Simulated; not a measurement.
# Cl4HHfO with multiplicity 2: reaction (atom abstraction by a radical), part 3 of 4

Wanted: the energy profile along the reaction (atom abstraction by a radical), from relaxed end points and a band of images. Meant to form: Cl2–O6; to break: Hf1–Cl2. The start is a guess near the saddle point, from which both ends are pulled out.

UHF/def2-SVP. The steps go on from the part before.

### 8 Nudged elastic band

crystal.atoms is end A as relaxed above, and neb.final_atoms is end B, turned to lie on A. With 9 inner images the band has 11 in all. The start path is listed, through a guess of the saddle.

Contents of input.yaml:

```yaml
crystal:
  periodic: [false, false, false]
  atoms:
    - { symbol: Hf, position_ang: [-0.010251, -0.017235, -0.236047] }
    - { symbol: Cl, position_ang: [-0.042753, -0.066078, 2.127215] }
    - { symbol: Cl, position_ang: [2.217088, -0.000901, -0.984943] }
    - { symbol: Cl, position_ang: [-1.108294, 1.91895, -0.989613] }
    - { symbol: Cl, position_ang: [-1.108554, -1.920925, -1.068088] }
    - { symbol: O, position_ang: [-0.232978, -0.363055, 6.008387] }
    - { symbol: H, position_ang: [-0.226059, -0.351858, 5.052588] }
magnetization:
  spin_polarized: true
  initial_magnetization: 1
basis:
  gaussian: { orbitals: def2-SVP }
hamiltonian:
  xc: hf
neb:
  order_check: false
  images: 9
  f_tol: 0.05
  max_iterations: 60
  final_atoms:
    - { symbol: Hf, position_ang: [-0.18904756, 0.08689668, 0.3391989] }
    - { symbol: Cl, position_ang: [0.89983459, 0.35163741, 3.93562537] }
    - { symbol: Cl, position_ang: [2.18998239, 0.40537603, 0.4463583] }
    - { symbol: Cl, position_ang: [-1.08862744, 1.42308965, -1.41162254] }
    - { symbol: Cl, position_ang: [-1.79414242, -1.68129719, 0.83060163] }
    - { symbol: O, position_ang: [0.0210919, -0.35538896, 2.70539869] }
    - { symbol: H, position_ang: [-0.55089246, -1.03141562, 3.06393864] }
  initial_path:
    images:
      - { positions_ang: [[-0.010251, -0.017235, -0.236047], [-0.042753, -0.066078, 2.127215], [2.217088, -0.000901, -0.984943], [-1.108294, 1.91895, -0.989613], [-1.108554, -1.920925, -1.068088], [-0.232978, -0.363055, 6.008387], [-0.226059, -0.351858, 5.052588]] }
      - { positions_ang: [[-0.0090296, -0.0150844, -0.18898101], [-0.03340891, -0.05162357, 2.25562041], [2.24762808, -0.00279963, -0.95732706], [-1.12532755, 1.94435839, -0.96085829], [-1.12554938, -1.950053, -1.01987419], [-0.18448201, -0.28747535, 5.73855243], [-0.28163163, -0.43842444, 5.04236671]] }
      - { positions_ang: [[-0.00780819, -0.0129338, -0.14191503], [-0.02406482, -0.03716913, 2.38402582], [2.27816815, -0.00469827, -0.92971111], [-1.14236111, 1.96976678, -0.93210358], [-1.14254476, -1.979181, -0.97166038], [-0.13598601, -0.2118957, 5.46871786], [-0.33720426, -0.52499087, 5.03214541]] }
      - { positions_ang: [[-0.00658679, -0.0107832, -0.09484904], [-0.01472073, -0.0227147, 2.51243123], [2.30870823, -0.0065969, -0.90209517], [-1.15939466, 1.99517516, -0.90334887], [-1.15954014, -2.008309, -0.92344656], [-0.08749002, -0.13631605, 5.19888329], [-0.39277689, -0.61155731, 5.02192412]] }
      - { positions_ang: [[-0.00536539, -0.0086326, -0.04778306], [-0.00537664, -0.00826027, 2.64083664], [2.33924831, -0.00849554, -0.87447922], [-1.17642822, 2.02058355, -0.87459416], [-1.17653552, -2.037437, -0.87523275], [-0.03899402, -0.0607364, 4.92904872], [-0.44834952, -0.69812374, 5.01170282]] }
      - { positions_ang: [[-0.00414398, -0.00648201, -0.00071707], [0.00396745, 0.00619416, 2.76924205], [2.36978838, -0.01039417, -0.84686328], [-1.19346177, 2.04599194, -0.84583944], [-1.1935309, -2.06656499, -0.82701894], [0.00950197, 0.01484325, 4.65921416], [-0.50392215, -0.78469018, 5.00148153]] }
      - { positions_ang: [[-0.0411247, 0.01219373, 0.06726613], [0.18314088, 0.07528281, 3.00251871], [2.33382718, 0.07275987, -0.58821896], [-1.17249491, 1.92141148, -0.95899606], [-1.31365321, -1.98951143, -0.49549483], [0.01181996, -0.05920319, 4.26845106], [-0.51331621, -0.83403527, 4.61397295]] }
      - { positions_ang: [[-0.07810541, 0.03086947, 0.13524932], [0.36231431, 0.14437146, 3.23579538], [2.29786598, 0.15591391, -0.32957465], [-1.15152804, 1.79683102, -1.07215268], [-1.43377551, -1.91245787, -0.16397071], [0.01413794, -0.13324963, 3.87768797], [-0.52271027, -0.88338036, 4.22646437]] }
      - { positions_ang: [[-0.11508613, 0.0495452, 0.20323251], [0.54148773, 0.21346011, 3.46907204], [2.26190479, 0.23906795, -0.07093033], [-1.13056117, 1.67225057, -1.1853093], [-1.55389781, -1.83540431, 0.1675534], [0.01645593, -0.20729608, 3.48692488], [-0.53210434, -0.93272545, 3.8389558]] }
      - { positions_ang: [[-0.15206684, 0.06822094, 0.27121571], [0.72066116, 0.28254876, 3.7023487], [2.22594359, 0.32222199, 0.18771399], [-1.10959431, 1.54767011, -1.29846592], [-1.67402012, -1.75835075, 0.49907752], [0.01877392, -0.28134252, 3.09616179], [-0.5414984, -0.98207053, 3.45144722]] }
      - { positions_ang: [[-0.18904756, 0.08689668, 0.3391989], [0.89983459, 0.35163741, 3.93562537], [2.18998239, 0.40537603, 0.4463583], [-1.08862744, 1.42308965, -1.41162254], [-1.79414242, -1.68129719, 0.83060163], [0.0210919, -0.35538896, 2.70539869], [-0.55089246, -1.03141562, 3.06393864]] }
```

On the command line:

```sh
$ dft run input.yaml --threads 4 --pin off --max-ram 5120MiB --backend cpu --events-out ev --progress --plain --runs-dir out
```

Log:

```text
Warning: RAYON_NUM_THREADS=4 ignored (pool sized by the plan → 4); use --threads N
Engine: dft, aarch64-unknown-linux-gnu
Functional definition: HF
  exchange = exact_x
  correlation = 0
1219 factors; integrals over basis functions are off by at most 2.9e-4 eV
mean field evaluation 1: about -53330.3691 eV, gradient 4.0e1 eV
mean field evaluation 2: about -53330.3735 eV, gradient 4.0e1 eV
mean field evaluation 4: about -53334.1498 eV, gradient 2.9e1 eV
mean field evaluation 8: about -53349.6277 eV, gradient 2.7e0 eV
mean field evaluation 16: about -53349.6962 eV, gradient 8.4e-5 eV
mean field evaluation 32: about -53349.6962 eV, gradient 1.8e-4 eV
mean field evaluation 64: about -53349.6960 eV, gradient 1.1e-1 eV
mean field evaluation 96: about -53349.6962 eV, gradient 1.4e-3 eV
mean field evaluation 128: about -53349.6961 eV, gradient 4.6e-5 eV
mean field evaluation 160: about -53342.4535 eV, gradient 8.0e0 eV
mean field evaluation 192: about -53342.9424 eV, gradient 5.0e0 eV
mean field evaluation 224: about -53349.6962 eV, gradient 5.4e-5 eV
mean field -53349.69618579 eV, -1960.5651731049 hartree, gradient 5.0e-10 eV, S^2 0.754607; 2 other end points of the search recorded, 0 dependent functions left out
[... 6 lines left out ...]
mean field -53346.70775519 eV, -1960.4553503059 hartree, gradient 2.3e-5 eV, S^2 0.753575; 0 other end points of the search recorded, 0 dependent functions left out
[... 2 lines left out ...]
NEB end point (image 0): max|allowed force component| = 1.689e-2 eV/Å (the criterion of neb.relax_end_points is 1.000e-2)
NEB end point (image 10): max|allowed force component| = 2.793e-2 eV/Å (the criterion of neb.relax_end_points is 1.000e-2)
[... 5 lines left out ...]
mean field -53346.67370916 eV, -1960.4540991373 hartree, gradient 4.6e-10 eV, S^2 0.753335; 3 other end points of the search recorded, 0 dependent functions left out
[... 6 lines left out ...]
mean field -53337.45894074 eV, -1960.1154626442 hartree, gradient 6.4e-6 eV, S^2 0.753096; 2 other end points of the search recorded, 0 dependent functions left out
[... 6 lines left out ...]
mean field -53338.72261773 eV, -1960.1619019167 hartree, gradient 1.8e-7 eV, S^2 0.753413; 2 other end points of the search recorded, 0 dependent functions left out
[... 5 lines left out ...]
mean field -53346.21868554 eV, -1960.4373773277 hartree, gradient 2.0e-5 eV, S^2 0.757179; 1 other end points of the search recorded, 0 dependent functions left out
[... 4 lines left out ...]
[...]
NEB iter   1: max|band force component| = 7.118e2 eV/Å  barrier→ = 176.9984 eV  barrier← = 174.0099 eV  Δτ_max = 0.2000 Å  (3372 SCF iters)
NEB iter   2: max|band force component| = 4.487e2 eV/Å  barrier→ = 114.9567 eV  barrier← = 111.9683 eV  Δτ_max = 0.2000 Å  (807 SCF iters)
[... from here on, the SCF cycles and remarks between the steps are left out, and one step in 2 is shown ...]
NEB iter   4: max|band force component| = 1.044e2 eV/Å  barrier→ = 22.0372 eV  barrier← = 19.0488 eV  Δτ_max = 0.2000 Å  (634 SCF iters)
NEB iter   6: max|band force component| = 2.283e1 eV/Å  barrier→ = 7.1093 eV  barrier← = 4.1208 eV  Δτ_max = 0.1974 Å  (627 SCF iters)
NEB iter   8: max|band force component| = 8.298e0 eV/Å  barrier→ = 5.4794 eV  barrier← = 2.4910 eV  Δτ_max = 0.1981 Å  (601 SCF iters)
NEB iter  10: max|band force component| = 5.335e0 eV/Å  barrier→ = 4.7936 eV  barrier← = 1.8052 eV  Δτ_max = 0.1981 Å  (618 SCF iters)
NEB iter  12: max|band force component| = 5.927e0 eV/Å  barrier→ = 4.2253 eV  barrier← = 1.2369 eV  Δτ_max = 0.1010 Å  (616 SCF iters)
NEB iter  14: max|band force component| = 1.913e0 eV/Å  barrier→ = 3.5773 eV  barrier← = 0.5889 eV  Δτ_max = 0.2000 Å  (652 SCF iters)
NEB iter  16: max|band force component| = 1.023e0 eV/Å  barrier→ = 3.4478 eV  barrier← = 0.4593 eV  Δτ_max = 0.1009 Å  (746 SCF iters)
NEB iter  18: max|band force component| = 6.111e-1 eV/Å  barrier→ = 3.4025 eV  barrier← = 0.4141 eV  Δτ_max = 0.1022 Å  (654 SCF iters)
NEB iter  20: max|band force component| = 4.740e-1 eV/Å  barrier→ = 3.3975 eV  barrier← = 0.4091 eV  CI = image 6  Δτ_max = 0.0504 Å  (596 SCF iters)
NEB iter  22: max|band force component| = 3.965e-1 eV/Å  barrier→ = 3.3817 eV  barrier← = 0.3933 eV  CI = image 6  Δτ_max = 0.1010 Å  (641 SCF iters)
NEB iter  24: max|band force component| = 2.529e-1 eV/Å  barrier→ = 3.3666 eV  barrier← = 0.3782 eV  CI = image 6  Δτ_max = 0.1002 Å  (594 SCF iters)
NEB iter  26: max|band force component| = 2.431e-1 eV/Å  barrier→ = 3.3472 eV  barrier← = 0.3588 eV  CI = image 6  Δτ_max = 0.1008 Å  (632 SCF iters)
NEB iter  28: max|band force component| = 4.544e-1 eV/Å  barrier→ = 3.3285 eV  barrier← = 0.3400 eV  CI = image 6  Δτ_max = 0.1008 Å  (592 SCF iters)
NEB iter  30: max|band force component| = 8.896e-1 eV/Å  barrier→ = 3.3121 eV  barrier← = 0.3237 eV  CI = image 6  Δτ_max = 0.1012 Å  (567 SCF iters)
NEB iter  32: max|band force component| = 9.481e-1 eV/Å  barrier→ = 3.3338 eV  barrier← = 0.3454 eV  CI = image 6  Δτ_max = 0.2000 Å  (598 SCF iters)
NEB iter  34: max|band force component| = 1.403e0 eV/Å  barrier→ = 3.3979 eV  barrier← = 0.4095 eV  CI = image 6  Δτ_max = 0.1997 Å  (602 SCF iters)
NEB iter  36: max|band force component| = 3.584e0 eV/Å  barrier→ = 3.4081 eV  barrier← = 0.4197 eV  CI = image 6  Δτ_max = 0.1002 Å  (615 SCF iters)
NEB iter  38: max|band force component| = 1.332e0 eV/Å  barrier→ = 3.3965 eV  barrier← = 0.4081 eV  CI = image 6  Δτ_max = 0.2000 Å  (629 SCF iters)
NEB iter  40: max|band force component| = 1.068e0 eV/Å  barrier→ = 3.3747 eV  barrier← = 0.3862 eV  CI = image 6  Δτ_max = 0.2000 Å  (567 SCF iters)
NEB iter  42: max|band force component| = 1.171e0 eV/Å  barrier→ = 3.3834 eV  barrier← = 0.3949 eV  CI = image 6  Δτ_max = 0.2000 Å  (547 SCF iters)
NEB iter  44: max|band force component| = 1.060e0 eV/Å  barrier→ = 3.3631 eV  barrier← = 0.3747 eV  CI = image 6  Δτ_max = 0.1984 Å  (554 SCF iters)
NEB iter  46: max|band force component| = 7.513e-1 eV/Å  barrier→ = 3.3431 eV  barrier← = 0.3547 eV  CI = image 6  Δτ_max = 0.2000 Å  (629 SCF iters)
NEB iter  48: max|band force component| = 2.909e-1 eV/Å  barrier→ = 3.3332 eV  barrier← = 0.3448 eV  CI = image 6  Δτ_max = 0.0998 Å  (521 SCF iters)
NEB iter  50: max|band force component| = 3.172e-1 eV/Å  barrier→ = 3.3315 eV  barrier← = 0.3431 eV  CI = image 6  Δτ_max = 0.0499 Å  (547 SCF iters)
NEB iter  52: max|band force component| = 2.678e-1 eV/Å  barrier→ = 3.3228 eV  barrier← = 0.3344 eV  CI = image 6  Δτ_max = 0.0250 Å  (565 SCF iters)
NEB iter  54: max|band force component| = 1.467e-1 eV/Å  barrier→ = 3.3186 eV  barrier← = 0.3302 eV  CI = image 6  Δτ_max = 0.0251 Å  (627 SCF iters)
NEB iter  56: max|band force component| = 1.400e-1 eV/Å  barrier→ = 3.3170 eV  barrier← = 0.3286 eV  CI = image 6  Δτ_max = 0.0126 Å  (534 SCF iters)
NEB iter  58: max|band force component| = 1.081e-1 eV/Å  barrier→ = 3.3163 eV  barrier← = 0.3279 eV  CI = image 6  Δτ_max = 0.0125 Å  (604 SCF iters)
NEB iter  60: max|band force component| = 8.583e-2 eV/Å  barrier→ = 3.3148 eV  barrier← = 0.3263 eV  CI = image 6  Δτ_max = 0.0252 Å  (587 SCF iters)
[...]
this run last wrote the band of iteration 60 to <dir>
Error: NEB band did not converge after 60 iterations: max|band force component| = 8.58e-2 eV/Å (threshold 5.0e-2); raise `neb.max_iterations` in a new run, which can start from the last band evaluated (`neb.initial_path`, with `crystal.atoms` and `neb.final_atoms` set to its first and last images), add images, or start from endpoints closer to local minima. Where this run's directory can be resumed (`checkpoint.write`), a resume goes on for up to `neb.max_iterations` more; to start a new run from the last band, take its images' positions from the `neb_iteration` event of iteration 60 (`data.images[].positions_ang`), in the event stream of the run that computed that iteration (not this run's, if it was resumed behind it). With `checkpoint.write`, `steps/00-neb/state/checkpoint.json` in the run directory holds the last saved band, under `neb.evaluated.images[].positions_ang` (a band under a hybrid functional on support functions is neither saved nor resumed: `neb.initial_path` says where its path is): check the last entry of `neb.iterations` there, which is earlier than 60 if that iteration was not saved or its write failed. If the band's step has no `state` directory and holds `state.next`, a write was cut short, and the file is under `state.next` instead (behind a loss of power it can be under `state.prev`)
this run wrote the band of iteration 60 to <dir> as well, whether or not its events were kept: a new run's `neb.initial_path` can list its `images[].positions_ang`
a run's events are kept only if it was started with --events-out <file>, and are in that file
```

It took 31 min on 4 threads of Arm Neoverse V1, shared host; peak memory 0.7 GiB.

### 9 Images and barrier

The run ended unconverged after 60 band iterations. The table shows its last band, which is no minimum-energy path. Images 0 and 10 are the ends. Energies count from image 0; the path length is the program's own measure over all atoms.

```
image  path (Å)  energy (eV)  Cl2–O6 (Å)  Hf1–Cl2 (Å)  band force (eV/Å)
    0     0.000       0.0000        3.90         2.36                  -
    1     2.001      -0.0143        3.72         2.37              0.000
    2     4.002      -0.0820        3.47         2.37              0.001
    3     6.002      -0.4631        3.00         2.39              0.016
    4     8.006      -0.2136        2.82         2.41              0.004
    5    10.009      -0.3983        3.46         4.01              0.036
   6*    12.015       3.3148        1.67         4.25              0.086
    7    13.848       3.2230        1.67         3.83              0.011
    8    15.682       3.1064        1.67         3.68              0.007
    9    17.516       3.1263        1.67         3.70              0.002
   10    19.349       2.9884        1.67         3.77                  -
```

The star marks the climbing image.

image, energy (eV) and a bar:
```
        0      0.000 ####
        1     -0.014 ####
        2     -0.082 ###
        3     -0.463 
        4     -0.214 ##
        5     -0.398 #
        6      3.315 ##############################
        7      3.223 #############################
        8      3.106 ############################
        9      3.126 #############################
       10      2.988 ###########################
```

How the highest energy settled:

```
iteration  highest image above image 0 (eV)  largest band force (eV/Å)
        1                          176.9984                    711.846
        6                            7.1093                     22.834
       11                            4.4181                      6.417
       16                            3.4478                      1.023
       21                            3.3890                      0.404
       26                            3.3472                      0.243
       31                            3.3337                      0.950
       36                            3.4081                      3.584
       41                            3.3914                      1.207
       46                            3.3431                      0.751
       51                            3.3248                      0.337
       56                            3.3170                      0.140
       60                            3.3148                      0.086
```

The band as a trajectory file:

```xyz
7
image=0 dE=0.0000
Hf   -0.010   -0.017   -0.236
Cl   -0.043   -0.066    2.127
Cl    2.217   -0.001   -0.985
Cl   -1.108    1.919   -0.990
Cl   -1.109   -1.921   -1.068
O    -0.233   -0.363    6.008
H    -0.226   -0.352    5.053
7
image=1 dE=-0.0143
Hf    0.073    0.113   -0.001
Cl    0.520    0.835    2.208
Cl    2.110   -0.171   -1.139
Cl   -1.218    1.743   -1.095
Cl   -1.096   -1.924    0.035
O    -0.675   -1.049    5.187
H    -0.226   -0.349    4.715
7
image=2 dE=-0.0820
Hf    0.205    0.027    0.301
Cl    1.369    0.686    2.253
Cl    1.786   -0.069   -1.436
Cl   -1.419    1.630   -0.268
Cl   -0.766   -2.105    0.499
O    -1.273   -0.592    4.098
H    -0.414   -0.378    4.461
7
image=3 dE=-0.4631
Hf    0.167   -0.007    0.819
Cl    1.879    0.582    2.375
Cl    1.394   -0.038   -1.193
Cl   -1.509    1.590    0.316
Cl   -0.579   -2.268    0.957
O    -1.004    0.024    3.001
H    -0.860   -0.683    3.636
7
image=4 dE=-0.2136
Hf    0.174   -0.212    0.860
Cl    1.943   -0.519    2.476
Cl    1.443    0.686   -0.912
Cl   -1.904    0.943    0.455
Cl   -0.434   -2.443    0.413
O    -0.615    0.576    2.954
H    -1.119    0.169    3.663
7
image=5 dE=-0.3983
Hf   -0.414    0.058    0.712
Cl    2.068   -1.690    3.336
Cl    1.673    0.792   -0.155
Cl   -2.176    1.201   -0.396
Cl   -0.697   -2.281    0.382
O    -0.504    0.493    2.550
H    -0.462    0.627    3.480
7
image=6 dE=3.3148
Hf   -0.293   -0.115   -0.092
Cl    0.544   -1.238    3.923
Cl    1.936    0.641    0.315
Cl   -1.943    1.495   -0.671
Cl   -0.863   -2.425   -0.062
O    -0.110    0.022    3.046
H     0.217    0.819    3.450
7
image=7 dE=3.2230
Hf   -0.009   -0.257    0.160
Cl    0.388   -0.865    3.916
Cl    2.172    0.255   -0.634
Cl   -1.512    1.632    0.232
Cl   -0.650   -2.552    0.366
O    -0.346    0.070    2.741
H    -0.554    0.916    3.129
7
image=8 dE=3.1064
Hf    0.238   -0.183    0.364
Cl    0.484    0.170    4.023
Cl    2.171   -0.154   -1.025
Cl   -1.061    1.827    0.083
Cl   -0.457   -2.451    0.818
O    -0.501    0.093    2.677
H    -1.387   -0.102    2.970
7
image=9 dE=3.1263
Hf    0.071    0.018    0.340
Cl    0.300    0.752    3.958
Cl    2.331   -0.258   -0.372
Cl   -1.140    1.894   -0.500
Cl   -1.204   -2.050    0.822
O    -0.195   -0.193    2.675
H    -0.675   -0.963    2.986
7
image=10 dE=2.9884
Hf   -0.189    0.087    0.339
Cl    0.900    0.352    3.936
Cl    2.190    0.405    0.446
Cl   -1.089    1.423   -1.412
Cl   -1.794   -1.681    0.831
O     0.021   -0.355    2.705
H    -0.551   -1.031    3.064
```

(Part 3 of 4 ends here.)
